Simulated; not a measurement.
# AgB2: a trial structure relaxed

Aim: relax a trial structure of AgB2 and see where it ends.

Method: DFT PBE, scalar-relativistic, plane waves, PAW.

1 further run of the same task is left out (it didn't finish).

**1. The structure to begin with**

The structure is hexagonal, space group P6mm (No. 183). The conventional cell has a = 3.284 Å, b = 3.284 Å, c = 15.000 Å, α = 90.00°, β = 90.00°, γ = 120.00°. Around Ag (site symmetry 6mm) lie 6 B at 2.00 Å. B (site symmetry 3m) has 3 B at 1.90 Å and 3 Ag at 2.00 Å as nearest neighbours.

Structure file:

```cif
data_structure
_symmetry_space_group_name_H-M 'P 1'
_symmetry_Int_Tables_number 1
_cell_length_a 3.2837
_cell_length_b 3.2837
_cell_length_c 15.0000
_cell_angle_alpha 90.000
_cell_angle_beta 90.000
_cell_angle_gamma 120.000
_cell_volume 140.07
loop_
_atom_site_label
_atom_site_type_symbol
_atom_site_fract_x
_atom_site_fract_y
_atom_site_fract_z
_atom_site_occupancy
Ag1 Ag 0.00000 0.00000 0.52072 1
B1 B 0.33333 0.66667 0.47928 1
B2 B 0.66667 0.33333 0.47928 1
```

The cell is invented: species swapped into a sheet modelled on a layer of FeB2, with Ag on the Fe sites. The dimensions are guesses.

Only a and b are periodic; c spans vacuum, so the box's volume, pressure and space group aren't properties of the sheet.

**2. The guess as it stands, on a coarse mesh**

File input.yaml:

```yaml
crystal:
  lattice:
    - [3.28365964, 0.0, 0.0]
    - [-1.64182982, 2.84373266, 0.0]
    - [0.0, 0.0, 15.0]
  atoms:
    - { symbol: Ag, position: [0.0, 0.0, 0.5207171] }
    - { symbol: B, position: [0.33333333, 0.66666667, 0.4792829] }
    - { symbol: B, position: [0.66666667, 0.33333333, 0.4792829] }
  periodic: [true, true, false]
basis:
  ecutwfc: 420
kpoints:
  mp_grid: { grid: [6, 6, 1] }
hamiltonian:
  xc: pbe
scf:
  occupations: { method: gaussian, width: 0.1 }
  lower_state_search: "off"
output:
  forces: true
  stress: true
  eigenvalues: true
```

Started as:

```
$ dft run input.yaml --threads 1 --pin off --max-ram 2048MiB --backend cpu --events-out ev --progress --plain --runs-dir out
```

The log of the run (excerpt; [...] marks lines left out):

```text
[...]
SCF converged after 8 iterations
Free energy (F): -7896.724512 eV
[...]
E sigma→0 (E₀):  -7896.721902 eV
Entropy (-TS):   -0.005221 eV (-1.740 meV/atom)
Fermi energy:    -4.728986 eV
[...]
--- Forces (eV/Å), atoms counted from 1 ---
  atom   1  Ag     0.00000000     0.00000000     4.38148877
  atom   2  B     -0.00000000    -0.00000000    -2.19069369
  atom   3  B     -0.00000000     0.00000000    -2.19069369
[...]
--- 2D stress c σ (N/m, compression-positive) ---
       23.967421      -0.000000       0.000000
       -0.000000      23.967421       0.000000
        0.000000       0.000000       0.000000
  P = ½ c Tr σ = 23.9674 N/m
--- Band table (eV; the first three rows and the last of 7) ---
  k-point 0: bands = ["-98.9876", "-62.6698", "-62.6698", "-62.1143", "-18.0652", "-14.1810", "-14.1810", "-11.9221", "-11.3921", "-11.3921", "-7.8237", "-2.3685 (-2.3685°)", "-2.3685 (-2.3685°)", "-1.8212 (-1.8213°)", "-0.9519 (-0.9518°)", "-0.3715", "0.1709"]
[...]
  ° read free of the cell's end (the report's vacuum.weakly_bound_levels)
```

Wall time 3 s (1 thread of Arm Neoverse V2, shared host); peak memory 0.36 GiB.

Read-out: largest force 4.38 eV/Å, gap on this mesh none (metal). A cheap, loose relaxation comes first.

(Part 1 of 4 ends here.)
